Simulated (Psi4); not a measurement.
**CCSD/cc-pVDZ run of CH5BO2 (SMILES COBO)**

What is the energy change on altering one bond length of CH5BO2 at CCSD/cc-pVDZ? 

The calculation is run with Psi4 1.11.

2 further runs of the same task are left out: 2 set aside as unsound or not needed. Runs told in other sessions of the task aren't counted.

## 1. The system as given

The species is CH5BO2 (9 atoms), meant as a singlet with charge 0. As SMILES, `COBO`. The coordinates come from a PBE0-D4/def2-TZVP relaxation. This is one conformer, not always the lowest.

Bond lengths: C1–O2 1.410 Å, O2–B3 1.356 Å, B3–O4 1.356 Å, C1–H5 1.094 Å, C1–H6 1.092 Å, C1–H7 1.092 Å, B3–H8 1.199 Å, O4–H9 0.962 Å. Some angles: C1–O2–B3 121.7°, O2–B3–O4 119.6°, O2–C1–H5 111.5°, O2–C1–H6 109.2°, O2–C1–H7 109.3°, O2–B3–H8 121.8°, O4–B3–H8 118.6°, B3–O4–H9 112.1°, H5–C1–H6 109.1°, H5–C1–H7 109.0°.

## 2. A single-point energy at CCSD/cc-pVDZ

Contents of job.py:

```python
import psi4

psi4.set_memory('2200 MB')
psi4.set_num_threads(1)
psi4.core.set_output_file('output.dat', False)

geom = psi4.geometry("""
0 1
C      0.281800     0.801900    -1.057400
O     -0.113500     0.454800     0.251000
B     -0.134900    -0.834100     0.671600
O     -0.524600    -1.118500     1.938500
H      0.568100    -0.079800    -1.637600
H      1.131400     1.486400    -1.006200
H     -0.544800     1.307500    -1.561700
H      0.183900    -1.738400    -0.047600
H     -0.758900    -0.326300     2.432200
units angstrom
symmetry c1
""")

options = {'basis': 'cc-pVDZ', 'reference': 'rhf', 'puream': True, 'e_convergence': 1e-09, 'd_convergence': 1e-08, 'scf_type': 'pk', 'num_frozen_docc': 4}
psi4.set_options(options)

energy_value = psi4.energy("ccsd")
print('E =', round(energy_value, 9))
```

Command:

```console
$ python job.py
```

output.dat:

```text
[...]
  Running in c1 symmetry.
[...]
  Nuclear repulsion =  115.438950461155656
[...]
  Multiplicity = 1
[...]
  Nalpha       = 16
  Nbeta        = 16
[...]
    Number of basis functions: 81
[...]
   @RHF iter   1:  -215.19087066332204   -9.61685e-01   5.92173e-03 ADIIS/DIIS
[...]
   @RHF iter  11:  -215.29575439670157   -1.39551e-11   8.97245e-09 DIIS
[...]
    Orbital Energies [Eh]
    ---------------------
    Doubly Occupied:
       1A    -20.565137     2A    -20.562025     3A    -11.289314
       4A     -7.641776     5A     -1.390020     6A     -1.347703
       7A     -0.944973     8A     -0.754709     9A     -0.702510
      10A     -0.653144    11A     -0.638771    12A     -0.551807
      13A     -0.536378    14A     -0.530675    15A     -0.478414
      16A     -0.457638
[...]
  @RHF Final Energy:  -215.29575439670157
   => Energetics <=
    Nuclear Repulsion Energy =            115.4389504611556561
    One-Electron Energy =                -523.3794206639818185
    Two-Electron Energy =                 192.6447158061246228
    Total Energy =                       -215.2957543967015681
[...]
 Multipole Moments:
 ------------------------------------------------------------------------------------
     Multipole            Electronic (a.u.)      Nuclear  (a.u.)        Total (a.u.)
 ------------------------------------------------------------------------------------
 L = 1.  Multiply by 2.5417464519 to convert [e a0] to [Debye]
 Dipole X            :         -1.0619467            1.1507181            0.0887714
 Dipole Y            :         -1.4068146            1.9946939            0.5878793
 Dipole Z            :          3.6374589           -4.0759431           -0.4384842
 Magnitude           :                                                    0.7387495
[...]
      * MP2 total energy                      = -215.894935427991300
[...]
      * CCSD total energy                     = -215.929148525832090
```

On the terminal:

```text
E = -215.929148526
```

Run time: 14 s. Hardware: 1 thread of AMD EPYC 9R45 (Zen 5), shared host; peak memory 0.46 GiB.

## 3. The distorted shape

Contents of job.json:

```json
{
  "schema_name": "qcschema_input",
  "schema_version": 1,
  "molecule": {
    "schema_name": "qcschema_molecule",
    "schema_version": 2,
    "symbols": ["C", "O", "B", "O", "H", "H", "H", "H", "H"],
    "geometry": [0.76683763, 1.37205077, -1.85524429, 0.0198289, 0.71612683, 0.61727337, -0.02061124, -1.71954117, 1.41209218, -0.75703751, -2.25697928, 3.8061862, 1.30786622, -0.29412075, -2.95166339, 2.37234895, 2.6655683, -1.75849031, -1.02952279, 2.47081691, -2.95118529, 0.58183345, -3.4284205, 0.05300115, -1.19980034, -0.75993824, 4.73914399],
    "molecular_charge": 0,
    "molecular_multiplicity": 1,
    "fix_symmetry": "c1",
    "fix_com": true,
    "fix_orientation": true
  },
  "driver": "energy",
  "model": {
    "method": "ccsd",
    "basis": "cc-pVDZ"
  },
  "keywords": {
    "puream": true,
    "e_convergence": 1e-09,
    "d_convergence": 1e-08,
    "scf_type": "pk",
    "num_frozen_docc": 4
  }
}
```

Command:

```console
$ psi4 --qcschema job.json -n 1 --memory 2200MB
```

stdout:

```text
[...]
  Running in c1 symmetry.
[...]
  Nuclear repulsion =  114.831905757648286
[...]
  Multiplicity = 1
[...]
  Nalpha       = 16
  Nbeta        = 16
[...]
    Number of basis functions: 81
[...]
   @RHF iter   1:  -215.17643666698831   -1.03380e+00   5.92275e-03 DIIS/ADIIS
[...]
   @RHF iter  11:  -215.28210658052194   -1.75078e-11   9.84116e-09 DIIS
[...]
    Orbital Energies [Eh]
    ---------------------
    Doubly Occupied:
       1A    -20.568913     2A    -20.563686     3A    -11.307583
       4A     -7.644049     5A     -1.392647     6A     -1.349591
       7A     -0.933071     8A     -0.756347     9A     -0.704957
      10A     -0.653042    11A     -0.623978    12A     -0.551748
      13A     -0.535539    14A     -0.527111    15A     -0.480022
      16A     -0.449660
[...]
  @RHF Final Energy:  -215.28210658052194
   => Energetics <=
    Nuclear Repulsion Energy =            114.8319057576482862
    One-Electron Energy =                -522.1441352965807710
    Two-Electron Energy =                 192.0301229584105158
    Total Energy =                       -215.2821065805219405
[...]
 Multipole Moments:
 ------------------------------------------------------------------------------------
     Multipole            Electronic (a.u.)      Nuclear  (a.u.)        Total (a.u.)
 ------------------------------------------------------------------------------------
 L = 1.  Multiply by 2.5417464519 to convert [e a0] to [Debye]
 Dipole X            :         -0.4991500            0.6330262            0.1338762
 Dipole Y            :         12.5826207          -12.0383151            0.5443056
 Dipole Z            :        -28.8368080           28.4474779           -0.3893302
 Magnitude           :                                                    0.6824730
[...]
      * MP2 total energy                      = -215.883777744756486
[...]
      * CCSD total energy                     = -215.918632422447729
[...]
```

The result, in JSON:

```text
{
 "driver": "energy",
 "model": {
  "method": "ccsd",
  "basis": "cc-pVDZ"
 },
 "success": true,
 "return_result": -215.91863242244773,
 "properties": {
  "calcinfo_nbasis": 81,
  "calcinfo_nmo": 81,
  "calcinfo_nalpha": 16,
  "calcinfo_nbeta": 16,
  "calcinfo_natom": 9,
  "nuclear_repulsion_energy": 114.83190575764829,
  "return_energy": -215.91863242244773,
  "scf_one_electron_energy": -522.1441352965808,
  "scf_two_electron_energy": 192.03012295841052,
  "scf_dipole_moment": [0.13387622424435486, 0.5443056010820957, -0.38933015648418134],
  "scf_total_energy": -215.28210658052194,
  "scf_iterations": 11,
  "mp2_same_spin_correlation_energy": -0.14907606025081588,
  "mp2_opposite_spin_correlation_energy": -0.45259510398246094,
  "mp2_singles_energy": -2.077175144482167e-28,
  "mp2_doubles_energy": -0.6016711642332768,
  "mp2_correlation_energy": -0.6016711642332768,
  "mp2_total_energy": -215.8837777447565,
  "ccsd_same_spin_correlation_energy": -0.134032752664758,
  "ccsd_opposite_spin_correlation_energy": -0.5024930892597467,
  "ccsd_singles_energy": 0.0,
  "ccsd_doubles_energy": -0.6365258419245047,
  "ccsd_correlation_energy": -0.6365258419245047,
  "ccsd_total_energy": -215.91863242244773,
  "ccsd_iterations": 17
 }
}
```

Run time: 14 s. Hardware: 1 thread of AMD EPYC 9R45 (Zen 5), shared host; peak memory 0.47 GiB.

## 4. What came out

Level: CCSD/cc-pVDZ, 4 core orbitals frozen.

| quantity | value |
| --- | --- |
| first shape: total energy | -215.92915 Eh |
| first shape: HOMO energy (Hartree–Fock orbitals) | -12.45 eV |
| first shape: LUMO energy (Hartree–Fock orbitals) | 5.04 eV |
| first shape: HOMO–LUMO gap (Hartree–Fock orbitals) | 17.49 eV |
| first shape: correlation energy (4 core orbitals frozen) | -633.4 mEh |
| first shape: T1 diagnostic | 0.013 |
| distorted shape: total energy | -215.91863 Eh |
| distorted shape: HOMO energy (Hartree–Fock orbitals) | -12.24 eV |
| distorted shape: LUMO energy (Hartree–Fock orbitals) | 4.96 eV |
| distorted shape: HOMO–LUMO gap (Hartree–Fock orbitals) | 17.20 eV |
| distorted shape: correlation energy (4 core orbitals frozen) | -636.5 mEh |
| distorted shape: T1 diagnostic | 0.013 |
| energy change with the C1–H7 bond stretched from 1.092 to 1.256 Å | 0.286 eV |

In words: With the C1–H7 bond stretched from 1.092 to 1.256 Å the energy rises by 0.29 eV (6.6 kcal/mol). The first shape isn't relaxed at this level, so the change isn't measured from a minimum.
